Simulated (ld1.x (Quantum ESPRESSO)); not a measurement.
# Pseudopotential generation for Pm: TM, PBE

Aim: build the potential from the settings below, then test how well it stands in for the atom: other configurations, scattering, ghost states and the plane-wave cutoff that it needs.

Method: ld1.x (Quantum ESPRESSO) 7.5, PBE, scalar-relativistic.

## (1) Settings

Typed settings, in words:

```
element                 : promethium (Pm, Z = 61)
type                    : norm-conserving Troullier–Martins (Kleinman–Bylander form)
frozen core             : [Xe]
valence charge          : 7
reference configuration : 4f4.5 5d0.5 6s2 6p0
partial waves           : 6s (bound): rc 3.85 bohr; 6p (bound, empty): rc 3.65 bohr; 5d (bound): rc 3.35 bohr; 4f (bound): rc 0.95 bohr
local potential         : the f channel
core correction         : not asked for
```

An earlier all-electron run gives the scale for the radii.

All-electron outer shells of the reference configuration (PBE, scalar-relativistic, ld1.x):

```csv
shell,level (eV),outermost node (bohr),outermost maximum (bohr)
5s,-43.52,0.70,1.29
5p,-24.00,0.75,1.46
4f,-4.67,–,0.63
6s,-3.76,1.72,3.63
5d,-2.32,0.85,2.12
6p,-1.29,2.06,4.84
```

## (2) The generation run

Pm.in reads:

```
 &input
   title='Pm', zed=61., rel=1, dft='PBE', iswitch=3,
   config='[Xe] 4f4.5 5d0.5 6s2 6p0',
   nld=4, rlderiv=4.20, eminld=-2.0, emaxld=5.0, deld=0.02
 /
 &inputp
   pseudotype=2, tm=.true., lloc=3,
   nlcc=.false.,
   file_pseudopw='Pm.UPF', file_wfcaegen='ae.wfc', file_wfcncgen='nc.wfc', file_beta='beta', file_chi='chi'
 /
4
6S  1  0   2.00   0.00  3.85  3.85  0.0
6P  2  1   0.00   0.00  3.65  3.65  0.0
5D  3  2   0.50   0.00  3.35  3.35  0.0
4F  4  3   4.50   0.00  0.95  0.95  0.0
 &test
   configts(1)='4f4.5 5d0.5 6s2 6p0'
 /
```

Command:

```bash
$ ld1.x < Pm.in > Pm.out
```

What the program wrote to Pm.out (without the banner and most projector matrices):

```text
     Program LD1 v.7.5
     --------------------------- All-electron run ----------------------------

     Pm
     scalar relativistic calculation

     atomic number is 61.00
     dft =PBE   lsd =0 sic =0 latt =0  beta=0.20 tr2=1.0E-14
     Exchange-correlation= PBE
                           (   1   4   3   4   0   0   0)
     mesh =1259 r(mesh) = 100.89962 a.u. xmin = -7.00 dx = 0.01250
     1 Ry =  13.60569312 eV, c = 137.03599908

     n l     nl                  e(Ry)          e(Ha)          e(eV)
     1 0     1S 1( 2.00)     -3309.4505     -1654.7253    -45027.3683
     2 0     2S 1( 2.00)      -538.2658      -269.1329     -7323.4789
     2 1     2P 1( 6.00)      -480.6804      -240.3402     -6539.9905
     3 0     3S 1( 2.00)      -117.5851       -58.7925     -1599.8262
     3 1     3P 1( 6.00)       -99.5066       -49.7533     -1353.8557
     4 0     4S 1( 2.00)       -23.5712       -11.7856      -320.7027
     4 1     4P 1( 6.00)       -17.6348        -8.8174      -239.9334
     3 2     3D 1(10.00)       -74.7382       -37.3691     -1016.8652
     5 0     5S 1( 2.00)        -3.1986        -1.5993       -43.5196
     5 1     5P 1( 6.00)        -1.7641        -0.8820       -24.0015
     4 2     4D 1(10.00)        -9.2508        -4.6254      -125.8632
     4 3     4F 1( 4.50)        -0.3430        -0.1715        -4.6671
     5 2     5D 1( 0.50)        -0.1704        -0.0852        -2.3182
     6 0     6S 1( 2.00)        -0.2761        -0.1380        -3.7564
     6 1     6P 1( 0.00)        -0.0950        -0.0475        -1.2931

     final scf error:  9.7E-15 reached in  31 iterations

     Etot =  -20041.089481 Ry,  -10020.544740 Ha, -272672.913324 eV

     Ekin =   21377.386989 Ry,   10688.693494 Ha,  290854.167141 eV
     Encl =  -48718.990901 Ry,  -24359.495450 Ha, -662855.639455 eV
     Eh   =    7757.454382 Ry,    3878.727191 Ha,  105545.543744 eV
     Exc  =    -456.939951 Ry,    -228.469976 Ha,   -6216.984754 eV

     normalization and overlap integrals

     s(1S/1S) =  1.000000  <r> =   0.0232  <r2> =    0.0007  r(max) =   0.0148
     s(2S/2S) =  1.000000  <r> =   0.0990  <r2> =    0.0116  r(max) =   0.0843
     s(2P/2P) =  1.000000  <r> =   0.0871  <r2> =    0.0093  r(max) =   0.0673
     s(3S/3S) =  1.000000  <r> =   0.2605  <r2> =    0.0775  r(max) =   0.2379
     s(3P/3P) =  1.000000  <r> =   0.2588  <r2> =    0.0776  r(max) =   0.2350
     s(4S/4S) =  1.000000  <r> =   0.5925  <r2> =    0.3960  r(max) =   0.5497
     s(4P/4P) =  1.000000  <r> =   0.6271  <r2> =    0.4472  r(max) =   0.5779
     s(3D/3D) =  1.000000  <r> =   0.2362  <r2> =    0.0657  r(max) =   0.1924
     s(5S/5S) =  1.000000  <r> =   1.4291  <r2> =    2.2970  r(max) =   1.2861
     s(5P/5P) =  1.000000  <r> =   1.6723  <r2> =    3.1783  r(max) =   1.4574
     s(4D/4D) =  1.000000  <r> =   0.6867  <r2> =    0.5470  r(max) =   0.6000
     s(4F/4F) =  1.000000  <r> =   1.0057  <r2> =    1.3737  r(max) =   0.6307
     s(5D/5D) =  1.000000  <r> =   3.0709  <r2> =   11.6833  r(max) =   2.1204
     s(6S/6S) =  1.000000  <r> =   4.2596  <r2> =   20.5986  r(max) =   3.6296
     s(6P/6P) =  1.000000  <r> =   5.9173  <r2> =   40.2851  r(max) =   4.8386

     ------------------------ End of All-electron run ------------------------

     --------------------- Generating NC pseudopotential ---------------------

      Generating local pot.: lloc=3, matching radius rcloc =   0.9500

      Wfc   6S  rcut= 3.816  Using Troullier-Martins method

      Wfc   6P  rcut= 3.630  Using Troullier-Martins method

      Wfc   5D  rcut= 3.367  Using Troullier-Martins method

     ------------------- End of pseudopotential generation -------------------

     [... the all-electron block is printed once more ...]


     Computing logarithmic derivative in   4.19082
     Computing logarithmic derivative in   4.19082
     Computing the partial wave expansion
     R is outside the sphere for l=    0 j= 0.00
     R is outside the sphere for l=    1 j= 0.00
     R is outside the sphere for l=    2 j= 0.00
       no projector for channel:   3

     ---------------------- Testing the pseudopotential ----------------------

     Pm
     scalar relativistic calculation

     atomic number is 61.00   valence charge is  7.00
     dft =PBE   lsd =0 sic =0 latt =0  beta=0.20 tr2=1.0E-14
     mesh =1259 r(mesh) = 100.89962 xmin = -7.00 dx = 0.01250

     n l     nl             e AE (Ry)        e PS (Ry)    De AE-PS (Ry)
     4 3     4F   1( 4.50)       -0.34302       -0.34283       -0.00019
     3 2     5D   1( 0.50)       -0.17038       -0.17038        0.00000
     1 0     6S   1( 2.00)       -0.27609       -0.27609        0.00000
     2 1     6P   1( 0.00)       -0.09504       -0.09504       -0.00000

     eps = 7.7E-15  iter = 69

     Etot =  -20041.089481 Ry,  -10020.544740 Ha, -272672.913324 eV
     Etotps =   -27.126521 Ry,     -13.563260 Ha,    -369.075118 eV

     Ekin =     127.991156 Ry,      63.995578 Ha,    1741.408389 eV
     Encl =    -176.251790 Ry,     -88.125895 Ha,   -2398.027762 eV
     Ehrt =      26.788515 Ry,      13.394257 Ha,     364.476312 eV
     Ecxc =      -6.401874 Ry,      -3.200937 Ha,     -87.101936 eV
     Epseu=       0.747472 Ry,       0.373736 Ha,      10.169879 eV

     ---------------------- End of pseudopotential test ----------------------
```

Run time: 3 s. Hardware: 1 thread of Neoverse-V1, shared host. This counts the later configuration tests of the new file too.

Partial waves on a coarse radial grid (AE all-electron, PS pseudo):

```csv
r (bohr),6s AE,6s PS,4f AE,4f PS
0.192,-0.1075,0.0117,0.2767,0.1098
0.385,0.1217,0.0241,0.7940,0.7460
0.578,0.1031,0.0379,0.9969,1.0606
0.770,-0.0879,0.0539,0.9689,0.9748
0.962,-0.2227,0.0729,0.8576,0.8576
1.155,-0.2529,0.0960,0.7320,0.7320
1.348,-0.2020,0.1241,0.6159,0.6159
1.540,-0.1057,0.1578,0.5155,0.5155
1.732,0.0081,0.1975,0.4305,0.4305
1.925,0.1223,0.2432,0.3592,0.3592
2.118,0.2261,0.2935,0.3004,0.3004
2.310,0.3145,0.3460,0.2522,0.2522
2.502,0.3868,0.3976,0.2125,0.2125
2.695,0.4438,0.4451,0.1797,0.1797
2.888,0.4866,0.4852,0.1526,0.1526
3.080,0.5169,0.5157,0.1304,0.1304
3.272,0.5365,0.5360,0.1118,0.1118
3.465,0.5472,0.5471,0.0963,0.0963
3.658,0.5501,0.5501,0.0831,0.0831
3.850,0.5464,0.5464,0.0721,0.0721
4.043,0.5374,0.5374,0.0626,0.0626
4.235,0.5239,0.5239,0.0545,0.0545
4.428,0.5069,0.5069,0.0475,0.0475
4.620,0.4872,0.4872,0.0415,0.0415
4.812,0.4656,0.4656,0.0363,0.0363
5.005,0.4426,0.4426,0.0318,0.0318
```

(Continued in part 2 of 2.)
